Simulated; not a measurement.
This script drives the DFT code, driven from Python.

`fgah_relaxed_scan.py`
```python
'''One bond of FGaH held at set lengths while the rest relaxes.'''

import dft as az
from ase import Atoms
import numpy as np


def main() -> None:
    atoms = Atoms(['F', 'Ga', 'H'], positions=[
        (-1.2173, 0.4592, -0.6247),
        (0.2781, 0.402, 0.1987),
        (0.9282, -0.926, 0.4127),
    ])
    molecule = az.Crystal.molecule_from_ase(atoms)

    calc = molecule.calculation().basis(gaussian='def2-SVP').functional('pbe').spin('collinear', total=1)
    symbols = [site.symbol for site in molecule.cartesian_sites]
    pairs = [(0, 1), (1, 2)]
    print('held (A)   E (eV)        ', '  '.join(f'{symbols[i]}{i}-{symbols[j]}{j}' for i, j in pairs))
    for length in [1.57, 1.71, 1.84, 2.05, 2.31]:
        r = calc.relax(constraints=[az.DistanceConstraint((0, 1), at=length)], force_tolerance=0.02, max_steps=60).run(threads=1).report
        xyz = np.array(r['positions_ang'])
        print(f'{length:6.2f} {r["free_energy_ev"]:14.5f}  ', '  '.join(f'{np.linalg.norm(xyz[i] - xyz[j]):.3f}' for i, j in pairs))


if __name__ == '__main__':
    main()
```

It is started by `python fgah_relaxed_scan.py`. How long does it take on 1 thread of Intel(R) Xeon(R) 6975P-C (Granite Rapids), with other jobs on the host, and how much memory does it need?

It took about 18 s, with a peak of 0.2 GiB, for 5 runs of the engine.

Output of `python fgah_relaxed_scan.py`:
```text
held (A)   E (eV)         F0-Ga1  Ga1-H2
DeckWarning: relax.constraints: the input's atoms, or those drawn, lie off the distances that are held; a relaxation that starts there is brought onto them ahead of its first SCF, by positions alone, [...]
  1.57   -55090.71448   1.570  1.636
  1.71   -55091.44048   1.710  1.637
  1.84   -55091.48264   1.840  1.638
  2.05   -55090.99353   2.050  1.644
  2.31   -55090.12489   2.310  1.652
```
(Warnings from the package without file and line, shortened, repeats left out.)

Notes:
- Total energies depend on the basis set; only differences at equal settings carry meaning.
- The energies are electronic: no zero-point or thermal terms, and the basis set is short of its limit.
- The species is open-shell (spin multiplicity 2).

(Lines on the test bed's own set-up are left out of the output.)
